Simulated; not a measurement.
# Cd2HgSe3: a trial structure relaxed

Aim: relax a trial structure of Cd2HgSe3 and see where it ends.

Method: DFT PBE, scalar-relativistic, plane waves, PAW.

## Step 1: Starting point

Symmetry: I-4m2, No. 119, tetragonal system. Conventional cell: a = 4.223 Å, b = 4.223 Å, c = 17.918 Å, α = 90.00°, β = 90.00°, γ = 90.00°. Cd (site symmetry 2mm) is surrounded by 4 Se at 2.59 Å. Hg (site symmetry -4m2) is surrounded by 4 Se at 2.59 Å. Around Se (site symmetry -4m2) lie 4 Cd at 2.59 Å. Se (site symmetry 2mm) has 2 Hg at 2.59 Å and 2 Cd at 2.59 Å as nearest neighbours.

Structure file:

```
CELL_PARAMETERS angstrom
-2.11169 2.11169 8.95913
2.11169 -2.11169 8.95913
2.11169 2.11169 -8.95913
ATOMIC_POSITIONS crystal
Cd 0.66667 0.66667 0.00000
Cd 0.33333 0.33333 0.00000
Hg 0.00000 0.00000 0.00000
Se 0.75000 0.25000 0.50000
Se 0.41667 0.91667 0.50000
Se 0.08333 0.58333 0.50000
```

The start is an ordering of an alloy on its end members' structure types: elements ordered on the sites of the HgSe type, Cd/Hg on Hg (I-4m2, No. 119).

## Step 2: The guess as it stands, on a coarse mesh

input.yaml reads:

```yaml
crystal:
  lattice:
    - [-2.11168613, 2.11168613, 8.95912548]
    - [2.11168613, -2.11168613, 8.95912548]
    - [2.11168613, 2.11168613, -8.95912548]
  atoms:
    - { symbol: Cd, position: [0.66666667, 0.66666667, 0.0] }
    - { symbol: Cd, position: [0.33333333, 0.33333333, 0.0] }
    - { symbol: Hg, position: [0.0, 0.0, 0.0] }
    - { symbol: Se, position: [0.75, 0.25, 0.5] }
    - { symbol: Se, position: [0.41666667, 0.91666667, 0.5] }
    - { symbol: Se, position: [0.08333333, 0.58333333, 0.5] }
basis:
  ecutwfc: 420
kpoints:
  mp_grid: { grid: [6, 6, 6] }
hamiltonian:
  xc: pbe
scf:
  occupations: { method: gaussian, width: 0.1 }
  lower_state_search: "off"
output:
  forces: true
  stress: true
  eigenvalues: true
```

Run with:

```bash
$ dft run input.yaml --threads 1 --pin off --max-ram 2560MiB --backend cpu --events-out ev --progress --plain --runs-dir out
```

Output, shortened:

```text
Warning: RAYON_NUM_THREADS=1 ignored (pool sized by the plan → 1); use --threads N
[...]
Pseudopotentials: kind: paw
Pseudopotential: Cd, paw, valence charge 20, recommended cutoff 420 eV (normal), Cd.paw
Pseudopotential: Hg, paw, valence charge 20, recommended cutoff 420 eV (normal), Hg.paw
Pseudopotential: Se, paw, valence charge 16, recommended cutoff 420 eV (normal), Se.paw
Functional definition: PBE
[...]
Crystal: 6 atoms, lattice volume = 159.803 Å³
Basis set: ecut = 420 eV, 3097 PW (Γ), FFT grids on a1+a3, a2+a3, a3, exchange–correlation on 60×60×128 points (8 copies of the dense FFT grid, shifted against one another)
Bands: 65, of which v1, the nominal top of the filled ones, is band 54 counted from 1 (53 counted from 0)
[...]
SCF converged after 7 iterations
Free energy (F): -46732.119227 eV
[...]
E sigma→0 (E₀):  -46732.118987 eV
Entropy (-TS):   -0.000480 eV (-0.080 meV/atom)
Fermi energy:    8.927124 eV
[...]
--- Forces (eV/Å), atoms counted from 1 ---
  atom   1  Cd     0.00000000     0.00000000    -0.00018875
  atom   2  Cd     0.00000000    -0.00000000     0.00018875
  atom   3  Hg     0.00000000     0.00000000     0.00000000
  atom   4  Se    -0.00000000     0.00000000     0.00000000
  atom   5  Se    -0.00000000    -0.00000000    -0.22446859
  atom   6  Se    -0.00000000     0.00000000     0.22446859
[...]
--- Stress (GPa, compression-positive) ---
        7.133587       0.000000       0.000000
        0.000000       7.133587       0.000000
        0.000000       0.000000       7.043681
  P = ⅓ Tr σ = 7.1036 GPa (71.036 kbar)
--- Band table (eV; the first three rows and the last of 30) ---
[...]
```

Run time: 27 s. Hardware: 1 thread of Arm Neoverse V2, shared host; peak memory 0.51 GiB.

From the probe: pressure 7.1 GPa, largest force 0.22 eV/Å, gap on this mesh 0.16 eV. A cheap, loose relaxation comes first.

## Step 3: Coarse relaxation

input.yaml: that of step 2 with these lines changed.

```diff
@@ -25 +25,6 @@
   eigenvalues: true
+relax:
+  adjacent_minimum: "off"
+  f_tol: 0.04
+  max_steps: 70
+  cell: { stress_tol: 0.4 }
```

Run with:

```bash
$ dft run input.yaml --threads 1 --pin off --max-ram 2560MiB --backend cpu --events-out ev --progress --plain --runs-dir out
```

Output:

```text
Warning: RAYON_NUM_THREADS=1 ignored (pool sized by the plan → 1); use --threads N
basis.fft_grid_basis auto: the FFT boxes are laid along the combinations [[1, 0, 1], [0, 1, 1], [0, 0, 1]] of the cell's own vectors, 4.223, 4.223 and 9.444 Å long. The dense box has 30×30×64 points. Along the cell's own vectors, as sized, it would have 64×64×64, 4.55 times as many. Of the 8 symmetry operations that the crystal satisfies within crystal.symmetry.tolerance (time reversal apart; of a slab, those that keep its plane) the dense box along the cell's own vectors carries 8, and the one as laid loses 6 of those. basis.fft_grid_basis: typed keeps the cell's own vectors: state it where this run's energies or levels are differenced outside the engine with another run's, or held beside a run that keeps those vectors.
Engine: dft, aarch64-unknown-linux-gnu
[... 5 set-up lines as earlier in the session ...]
  parameter kappa = 0.804
  parameter beta = 0.06672455060314922
  exchange = pbe_x(kappa = kappa, mu = beta*pi^2/3)
  correlation = pbe_c(beta = beta)
Crystal: 6 atoms, lattice volume = 159.803 Å³
Basis set: ecut = 420 eV, 3097 PW (Γ), FFT grids on a1+a3, a2+a3, a3, exchange–correlation on 60×60×128 points (8 copies of the dense FFT grid, shifted against one another)
Bands: 65, of which v1, the nominal top of the filled ones, is band 54 counted from 1 (53 counted from 0)
Symmetry: 8 space group operations
Space group: I-4m2 (ITA 119), of the structure as read, at distance tolerance 5.4e-5 Å
k-points: 30 of 216 (time reversal used)
Non-local potential: Cd, projectors of the file, l = 0: 3, l = 1: 2, l = 2: 2, l = 3: 1
Non-local potential: Hg, projectors of the file, l = 0: 3, l = 1: 2, l = 2: 2, l = 3: 1
Non-local potential: Se, projectors of the file, l = 0: 2, l = 1: 2, l = 2: 3, l = 3: 1
PAW form: soft (Blöchl's): semilocal exchange-correlation on the pseudo side does not see the compensation charge
PAW one-centre angular grid: Cd, 590 points (default); XC on 64 Gauss nodes
PAW one-centre angular grid: Hg, 590 points (default); XC on 64 Gauss nodes
PAW one-centre angular grid: Se, 590 points (default); XC on 64 Gauss nodes
Initial density: superposition of atomic densities (neutral atoms: chi_scale 0, normalization atom), corrected by the library's trained network
Initial wavefunctions: pseudopotential atomic-orbital guess
Functional: x = pbe(κ = 0.804, μ = 0.2195149727645171), c = pbe(β = 0.06672455060314922)
SCF iter   1: F=—  HF=-46732.116827 eV  |F-HF|=—  |Δ(HF+E_count)|=         —  Δρ=9.37e-4  dr2=2.36e-3  ethr=1.77e-3  ⟨swp⟩=5.7  Hψ=6658  notcnv=0  defer=25
preconditioner: auto → Resta (q_TF=auto, 2.556 Å⁻¹)  ε∞=4.3  [insulator: Δε(μ)=0.154 eV  Ē_g=11.878 eV  σ=0.100 eV  W_gap=0.70  n_scr=50 (ndim 8)  ℏωp=21.6 eV  f_vac=0.185  D(μ)=0.10/eV (n_scr^D=0)  ε∞_Penn≈4.3]
SCF iter   2: F=—  HF=-46732.119066 eV  |F-HF|=—  |Δ(HF+E_count)|=   2.24e-3  Δρ=5.23e-4  dr2=7.70e-4  ethr=2.18e-6  ⟨swp⟩=2.1  Hψ=3233  notcnv=0  defer=35
SCF iter   3: F=—  HF=-46732.119150 eV  |F-HF|=—  |Δ(HF+E_count)|=   8.42e-5  Δρ=2.59e-4  dr2=9.07e-5  ethr=7.13e-7  ⟨swp⟩=2.0  Hψ=2638  notcnv=0  defer=35
SCF iter   4: F=—  HF=-46732.119199 eV  |F-HF|=—  |Δ(HF+E_count)|=   4.90e-5  Δρ=1.10e-4  dr2=2.26e-5  ethr=8.40e-8  ⟨swp⟩=2.0  Hψ=3324  notcnv=0  defer=35
SCF iter   5: F=—  HF=-46732.119222 eV  |F-HF|=—  |Δ(HF+E_count)|=   2.27e-5  Δρ=4.18e-5  dr2=3.79e-6  ethr=2.09e-8  ⟨swp⟩=2.0  Hψ=3069  notcnv=0  defer=35
SCF iter   6: F=—  HF=-46732.119227 eV  |F-HF|=—  |Δ(HF+E_count)|=   4.98e-6  Δρ=1.36e-5  dr2=2.62e-7  ethr=3.51e-9  ⟨swp⟩=2.0  Hψ=3069  notcnv=0  defer=35
SCF iter   7: F=-46732.119227 eV  HF=-46732.119227 eV  |F-HF|=3.90e-8  |Δ(HF+E_count)|=   1.78e-7  Δρ=5.86e-6  dr2=4.30e-8  ethr=9.26e-11  ⟨swp⟩=9.2  Hψ=8834  notcnv=0
SCF 1 converged in 7 iterations: F = -46732.119227 eV  dr2 = 4.30e-8
relax step   1: F+E_penalty+E_count = -46732.11922692 eV  Δ(F+E_penalty+E_count) = +0.000e0 eV  max|allowed force component| = 2.245e-1 eV/Å  Δτ_max = 0.0000 Å  P = +7.104 GPa  Ω = 159.803 Å³  (7 SCF iters, dr2 threshold 1.00e-7 eV, accepted)
Crystal: 6 atoms, lattice volume = 183.711 Å³
Basis set: ecut = 420 eV, 3679 PW (Γ), FFT grids on a1+a3, a2+a3, a3, exchange–correlation on 60×60×128 points (8 copies of the dense FFT grid, shifted against one another)
Initial density: handed on by an earlier stage of this run
Initial wavefunctions: those handed on with the density
iter 1 solved again at ethr=1.67e-4 eV; its pass at ethr=3.10e-3 eV (dr2=1.80e-1 eV) is discarded
SCF iter   1: F=—  HF=-46732.560552 eV  |F-HF|=—  |Δ(HF+E_count)|=         —  Δρ=5.58e-3  dr2=1.80e-1  ethr=1.67e-4  ⟨swp⟩=1.9  Hψ=10328  notcnv=0
preconditioner: auto → Resta (q_TF=auto, 2.497 Å⁻¹)  ε∞=4.2  [insulator: Δε(μ)=0.603 eV  Ē_g=11.228 eV  σ=0.100 eV  W_gap=0.79  n_scr=50 (ndim 8)  ℏωp=20.1 eV  f_vac=0.233  D(μ)=0.23/eV (n_scr^D=0)  ε∞_Penn≈4.2]
SCF iter   2: F=—  HF=-46732.520311 eV  |F-HF|=—  |Δ(HF+E_count)|=   4.02e-2  Δρ=2.69e-3  dr2=2.62e-2  ethr=1.66e-4  ⟨swp⟩=2.4  Hψ=2487  notcnv=0
SCF iter   3: F=—  HF=-46732.515409 eV  |F-HF|=—  |Δ(HF+E_count)|=   4.90e-3  Δρ=8.44e-4  dr2=2.37e-3  ethr=2.42e-5  ⟨swp⟩=2.0  Hψ=3862  notcnv=0  defer=123
SCF iter   4: F=—  HF=-46732.514975 eV  |F-HF|=—  |Δ(HF+E_count)|=   4.34e-4  Δρ=4.82e-4  dr2=7.73e-4  ethr=2.19e-6  ⟨swp⟩=2.0  Hψ=3179  notcnv=0  defer=123
SCF iter   5: F=—  HF=-46732.515353 eV  |F-HF|=—  |Δ(HF+E_count)|=   3.77e-4  Δρ=1.71e-4  dr2=9.54e-5  ethr=7.15e-7  ⟨swp⟩=2.0  Hψ=2597  notcnv=0  defer=123
SCF iter   6: F=—  HF=-46732.515520 eV  |F-HF|=—  |Δ(HF+E_count)|=   1.67e-4  Δρ=7.65e-5  dr2=1.19e-5  ethr=8.83e-8  ⟨swp⟩=2.0  Hψ=2747  notcnv=0  defer=123
SCF iter   7: F=—  HF=-46732.515542 eV  |F-HF|=—  |Δ(HF+E_count)|=   2.27e-5  Δρ=2.41e-5  dr2=1.01e-6  ethr=1.11e-8  ⟨swp⟩=2.0  Hψ=3047  notcnv=0  defer=123
SCF iter   8: F=-46732.515544 eV  HF=-46732.515544 eV  |F-HF|=1.74e-7  |Δ(HF+E_count)|=   1.83e-6  Δρ=6.47e-6  dr2=8.89e-8  ethr=5.56e-10  ⟨swp⟩=10.6  Hψ=10582  notcnv=0
SCF 2 converged in 8 iterations: F = -46732.515544 eV  dr2 = 8.89e-8
relax step   2: F+E_penalty+E_count = -46732.51554434 eV  Δ(F+E_penalty+E_count) = -3.963e-1 eV  max|allowed force component| = 8.763e-2 eV/Å  Δτ_max = 0.0414 Å  P = -0.760 GPa  Ω = 183.711 Å³  energy of the carried Pulay correction = -4.699e-3 eV  (8 SCF iters, dr2 threshold 6.00e-7 eV, accepted)
Crystal: 6 atoms, lattice volume = 181.121 Å³
Basis set: ecut = 420 eV, 3583 PW (Γ), FFT grids on a1+a3, a2+a3, a3, exchange–correlation on 60×60×128 points (8 copies of the dense FFT grid, shifted against one another)
iter 1 solved again at ethr=3.41e-6 eV; its pass at ethr=3.10e-3 eV (dr2=3.68e-3 eV) is discarded
SCF iter   1: F=—  HF=-46732.526234 eV  |F-HF|=—  |Δ(HF+E_count)|=         —  Δρ=1.13e-3  dr2=3.69e-3  ethr=3.41e-6  ⟨swp⟩=2.1  Hψ=9758  notcnv=0
preconditioner: auto → Resta (q_TF=auto, 2.503 Å⁻¹)  ε∞=4.2  [insulator: Δε(μ)=0.612 eV  Ē_g=11.313 eV  σ=0.100 eV  W_gap=0.79  n_scr=50 (ndim 8)  ℏωp=20.3 eV  f_vac=0.219  D(μ)=0.23/eV (n_scr^D=0)  ε∞_Penn≈4.2]
SCF iter   2: F=—  HF=-46732.525272 eV  |F-HF|=—  |Δ(HF+E_count)|=   9.62e-4  Δρ=5.24e-4  dr2=5.36e-4  ethr=3.41e-6  ⟨swp⟩=2.0  Hψ=2165  notcnv=0
SCF iter   3: F=—  HF=-46732.525212 eV  |F-HF|=—  |Δ(HF+E_count)|=   6.00e-5  Δρ=1.37e-4  dr2=3.30e-5  ethr=4.97e-7  ⟨swp⟩=2.0  Hψ=3211  notcnv=0
SCF iter   4: F=—  HF=-46732.525219 eV  |F-HF|=—  |Δ(HF+E_count)|=   7.34e-6  Δρ=4.98e-5  dr2=6.19e-6  ethr=3.06e-8  ⟨swp⟩=2.0  Hψ=2761  notcnv=0
SCF iter   5: F=—  HF=-46732.525220 eV  |F-HF|=—  |Δ(HF+E_count)|=   8.68e-7  Δρ=1.74e-5  dr2=8.97e-7  ethr=5.73e-9  ⟨swp⟩=2.0  Hψ=3211  notcnv=0
SCF iter   6: F=-46732.525221 eV  HF=-46732.525220 eV  |F-HF|=2.32e-7  |Δ(HF+E_count)|=   3.22e-7  Δρ=8.07e-6  dr2=2.00e-7  ethr=5.56e-10  ⟨swp⟩=7.2  Hψ=8680  notcnv=0
SCF 3 converged in 6 iterations: F = -46732.525221 eV  dr2 = 2.00e-7
relax step   3: F+E_penalty+E_count = -46732.52522060 eV  Δ(F+E_penalty+E_count) = -9.676e-3 eV  max|allowed force component| = 1.338e-2 eV/Å  Δτ_max = 0.0144 Å  P = -0.174 GPa  Ω = 181.121 Å³  energy of the carried Pulay correction = -4.240e-3 eV  (6 SCF iters, dr2 threshold 6.00e-7 eV, accepted)
Basis set: ecut = 420 eV, 3583 PW (Γ), FFT grids on a1+a3, a2+a3, a3, exchange–correlation on 60×60×144 points (8 copies of the dense FFT grid, shifted against one another)
Initial wavefunctions: pseudopotential atomic-orbital guess (no wavefunctions were taken with the density)
iter 1 solved again at ethr=2.07e-7 eV; its pass at ethr=3.10e-3 eV (dr2=2.24e-4 eV) is discarded
SCF iter   1: F=—  HF=-46732.487704 eV  |F-HF|=—  |Δ(HF+E_count)|=         —  Δρ=9.02e-4  dr2=6.32e-5  ethr=2.07e-7  ⟨swp⟩=3.0  Hψ=11451  notcnv=0
preconditioner: auto → Resta (q_TF=auto, 2.503 Å⁻¹)  ε∞=4.2  [insulator: Δε(μ)=0.616 eV  Ē_g=11.315 eV  σ=0.100 eV  W_gap=0.79  n_scr=50 (ndim 8)  ℏωp=20.3 eV  f_vac=0.219  D(μ)=0.23/eV (n_scr^D=0)  ε∞_Penn≈4.2]
SCF iter   2: F=—  HF=-46732.517049 eV  |F-HF|=—  |Δ(HF+E_count)|=   2.93e-2  Δρ=4.54e-4  dr2=1.14e-5  ethr=5.86e-8  ⟨swp⟩=2.0  Hψ=2762  notcnv=0
SCF iter   3: F=—  HF=-46732.527985 eV  |F-HF|=—  |Δ(HF+E_count)|=   1.09e-2  Δρ=9.00e-5  dr2=9.08e-7  ethr=1.05e-8  ⟨swp⟩=3.6  Hψ=4295  notcnv=0
SCF iter   4: F=—  HF=-46732.528423 eV  |F-HF|=—  |Δ(HF+E_count)|=   4.38e-4  Δρ=1.77e-5  dr2=2.06e-7  ethr=8.41e-10  ⟨swp⟩=2.0  Hψ=3211  notcnv=0
SCF iter   5: F=—  HF=-46732.528437 eV  |F-HF|=—  |Δ(HF+E_count)|=   1.44e-5  Δρ=3.61e-6  dr2=4.13e-8  ethr=1.90e-10  ⟨swp⟩=2.0  Hψ=3211  notcnv=0
SCF iter   6: F=—  HF=-46732.528437 eV  |F-HF|=—  |Δ(HF+E_count)|=   2.10e-7  Δρ=1.14e-6  dr2=4.45e-9  ethr=3.83e-11  ⟨swp⟩=2.0  Hψ=2679  notcnv=0
SCF iter   7: F=-46732.528437 eV  HF=-46732.528437 eV  |F-HF|=1.06e-9  |Δ(HF+E_count)|=   6.07e-9  Δρ=4.11e-7  dr2=4.84e-10  ethr=3.56e-12  ⟨swp⟩=4.3  Hψ=5841  notcnv=0
SCF 4 converged in 7 iterations: F = -46732.528437 eV  dr2 = 4.84e-10
relax step   4: F+E_penalty+E_count = -46732.52843737 eV  Δ(F+E_penalty+E_count) = -3.217e-3 eV  max|allowed force component| = 1.346e-2 eV/Å  Δτ_max = 0.0000 Å  P = -0.190 GPa  Ω = 181.121 Å³  stress off target by 2.03e-1 GPa  SCF on the basis re-selected at this cell (its energy is not comparable with the rows above)  (7 SCF iters)
basis re-selected at this cell: Δ(F+E_penalty+E_count) = -3.217e-3 eV, ΔP = -0.015 GPa vs the last step (what re-selecting the basis moved, of the pressure what is left beyond the Pulay correction that the steps carried, after the strain that the cell walked since its last selection, with what the two solves' SCF thresholds leave and, on support functions, any second-order correction that the steps lacked; it is no measure of the basis error at this ecutwfc). The dense FFT grid was sized anew with the basis: this SCF ran on 30×30×72 points, the steps before it on 30×30×64, so part of this shift can come from that change (see relax.cell in the input reference). This SCF's stress stands 2.03e-1 GPa from its target on what of the cell is left free (relax.cell.stress_tol is 4.00e-1 GPa) and its largest allowed force component is 1.35e-2 eV/Å (relax.f_tol is 4.00e-2 eV/Å): within both
SCF converged after 7 iterations
Free energy (F): -46732.528437 eV
Harris-Foulkes:  -46732.528437 eV  (|F-HF|=1.06e-9)
Internal energy: -46732.527299 eV  (E = F + TS)
E sigma→0 (E₀):  -46732.527868 eV
Entropy (-TS):   -0.001139 eV (-0.190 meV/atom)
Fermi energy:    6.971498 eV
--- Per-component energies (eV) ---
  E_band       = -2741.004012
  E_kinetic    = 1965.424070
  E_local      = -19023.352993  (includes V_loc(G=0)·N_el)
  E_nonlocal   = -1646.419441
  E_hartree    = 8913.055917
  E_xc         = -884.309018
  E_vxc        = -997.050179  (∫ρ·V_xc dr)
  E_paw        = -23845.771351  (= ΣΔE_a)
  E_vpaw       = -865.717767  (= ΣTr[D̂ρ^β])
  E_aug_tail   = -0.000880  (compensation charges beyond the density's cutoff)
  E_ewald      = -12211.153602
  E_smearing   = -0.001139  (= −TS)
  E_closure    = -0.000000  (closes the sum)
  Σ components = -46732.528437   (vs F -46732.528437, Δ=0.00e0)
--- Forces (eV/Å), atoms counted from 1 ---
  atom   1  Cd     0.00000000    -0.00000000     0.00358439
  atom   2  Cd     0.00000000     0.00000000    -0.00358439
  atom   3  Hg     0.00000000     0.00000000    -0.00000000
  atom   4  Se    -0.00000000    -0.00000000    -0.00000000
  atom   5  Se    -0.00000000     0.00000000     0.01346127
  atom   6  Se    -0.00000000     0.00000000    -0.01346127
  max |Σ_I F_I| component: 2.60e-17 eV/Å
--- Stress (GPa, compression-positive) ---
       -0.182796      -0.000000       0.000000
       -0.000000      -0.182796       0.000000
        0.000000       0.000000      -0.203081
  P = ⅓ Tr σ = -0.1896 GPa (-1.896 kbar)
--- Band table (eV; the first three rows and the last of 30) ---
  k-point 0: bands = ["-106.9800", "-94.7546", "-94.7546", "-55.8235", "-55.8234", "-55.8231", "-55.8231", "-55.8212", "-55.8212", "-55.4508", "-55.4483", "-55.4483", "-39.9366", "-39.9365", "-39.9360", "-39.9360", "-39.9198", "-39.9198", "-39.9108", "-39.9108", "-39.9071", "-39.9071", "-39.7824", "-39.7818", "-39.7818", "-39.7796", "-39.7790", "-5.5768", "-5.2399", "-5.2115", "-0.9281", "-0.9281", "-0.8797", "-0.8173", "-0.8173", "-0.7511", "-0.7282", "-0.6511", "-0.6258", "-0.5897", "0.6941", "0.6941", "0.8164", "0.9425", "1.1435", "3.2444", "3.8161", "5.4414", "5.4414", "5.5858", "5.5858", "6.8698", "6.9013", "6.9150", "6.9150", "10.0080", "10.2897", "10.4014", "10.6462", "12.7217", "12.7221", "12.7221", "14.6499", "14.8118", "15.1957"]
  k-point 1: bands = ["-106.9800", "-94.7546", "-94.7546", "-55.8235", "-55.8234", "-55.8231", "-55.8231", "-55.8213", "-55.8212", "-55.4508", "-55.4483", "-55.4483", "-39.9365", "-39.9365", "-39.9360", "-39.9360", "-39.9198", "-39.9198", "-39.9108", "-39.9108", "-39.9071", "-39.9071", "-39.7824", "-39.7818", "-39.7818", "-39.7796", "-39.7790", "-5.4650", "-5.2125", "-5.1810", "-0.9027", "-0.8803", "-0.8634", "-0.8449", "-0.7473", "-0.7160", "-0.6870", "-0.6665", "-0.6499", "-0.5002", "0.7040", "0.7332", "0.9782", "0.9993", "1.0948", "2.9359", "3.4643", "4.9809", "5.0494", "5.0644", "5.6596", "5.8174", "6.3885", "6.3995", "8.7854", "10.2460", "10.7079", "11.5547", "11.6775", "11.7999", "13.0951", "13.1594", "13.4858", "13.5000", "15.0186"]
  k-point 2: bands = ["-106.9800", "-94.7546", "-94.7546", "-55.8235", "-55.8234", "-55.8231", "-55.8231", "-55.8213", "-55.8213", "-55.4508", "-55.4484", "-55.4484", "-39.9365", "-39.9365", "-39.9361", "-39.9360", "-39.9198", "-39.9198", "-39.9108", "-39.9108", "-39.9071", "-39.9071", "-39.7823", "-39.7818", "-39.7818", "-39.7796", "-39.7790", "-5.2392", "-5.1591", "-5.1195", "-0.8333", "-0.8274", "-0.8158", "-0.7644", "-0.7125", "-0.6820", "-0.6598", "-0.6353", "-0.6063", "-0.3796", "0.8218", "0.8753", "0.9699", "1.1278", "1.1871", "2.5692", "3.0757", "3.6262", "4.5130", "4.5635", "5.5158", "5.5409", "5.6750", "5.7300", "9.7126", "10.4114", "10.6414", "10.6770", "12.0862", "12.3111", "14.1491", "14.2933", "14.6200", "14.6848", "14.7481"]
  k-point 29: bands = ["-106.9800", "-94.7546", "-94.7546", "-55.8235", "-55.8234", "-55.8230", "-55.8230", "-55.8212", "-55.8212", "-55.4508", "-55.4483", "-55.4483", "-39.9366", "-39.9365", "-39.9360", "-39.9360", "-39.9198", "-39.9198", "-39.9108", "-39.9108", "-39.9071", "-39.9071", "-39.7824", "-39.7818", "-39.7818", "-39.7796", "-39.7790", "-5.4999", "-5.4174", "-5.1118", "-0.9256", "-0.9256", "-0.9007", "-0.8207", "-0.8207", "-0.7668", "-0.7052", "-0.6509", "-0.6260", "-0.5726", "0.6969", "0.6969", "0.8994", "0.9240", "1.1435", "2.7706", "4.7937", "5.1319", "5.1319", "5.3514", "6.2590", "6.2590", "6.5119", "6.5119", "8.6315", "9.0576", "10.1414", "10.2934", "11.5631", "11.7138", "13.4839", "13.4839", "13.4959", "13.4959", "15.4885"]
--- Relaxed structure (3 steps of the walk, 3 accepted, 1 SCFs on fresh bases) ---
  F+E_penalty+E_count = -46732.52843737 eV   max|allowed force component| = 1.346e-2 eV/Å   (the final SCF, on the basis selected at the relaxed cell)
  cell:  # Å, volume = 181.1215 Å³
    - [-2.2034974629307613, 2.2034974629307613, 9.325772515570652]
    - [2.2034974629307613, -2.2034974629307613, 9.325772515570652]
    - [2.2034974629307613, 2.2034974629307613, -9.325772515570652]
  atoms:
    - { symbol: Cd, position: [0.6672788842704287, 0.6672788842704287, -2.333007513568468e-34] }
    - { symbol: Cd, position: [0.33272111572957147, 0.33272111572957147, -1.9191878740479809e-34] }
    - { symbol: Hg, position: [1.6135535771593425e-20, 1.6135535771592973e-20, -4.108904022999658e-34] }
    - { symbol: Se, position: [0.75, 0.25000000000000006, 0.5] }
    - { symbol: Se, position: [0.4151549551777472, 0.9151549551777471, 0.5] }
    - { symbol: Se, position: [0.08484504482225293, 0.584845044822253, 0.5] }
```

It took 2.5 min on 1 thread of Arm Neoverse V2, shared host; peak memory 0.57 GiB.

Relaxation path:

| step | energy from step 1 (eV/cell) | largest force component (eV/Å) | pressure (GPa) | volume (Å³) |
| --- | --- | --- | --- | --- |
| 1 | 0.0000 | 0.2245 | 7.10 | 159.80 |
| 2 | -0.3963 | 0.0876 | -0.76 | 183.71 |
| 3 | -0.4060 | 0.0134 | -0.17 | 181.12 |
| 4 | -0.4092 | 0.0135 | -0.19 | 181.12 |

Step 1 is the start. Step 4 repeats the geometry before it on a plane-wave basis chosen anew for that cell, so its energy need not be comparable with the rows above.

Lengths and angles in the start's conventional setting:

|  | before | after | change |
| --- | --- | --- | --- |
| a (Å) | 4.223 | 4.407 | +4.3 % |
| b (Å) | 4.223 | 4.407 | +4.3 % |
| c (Å) | 17.918 | 18.652 | +4.1 % |
| volume (Å³/atom) | 26.63 | 30.19 | +13.3 % |
| shortest distance (Å) | 2.586 | 2.687 | +3.9 % |
| space group (0.01 Å) | I-4m2 | I-4m2 | same |

Forces and stress were held to the start's 8 operations: a distortion of lower symmetry was not tested.

(Part 1 of 3 ends here.)
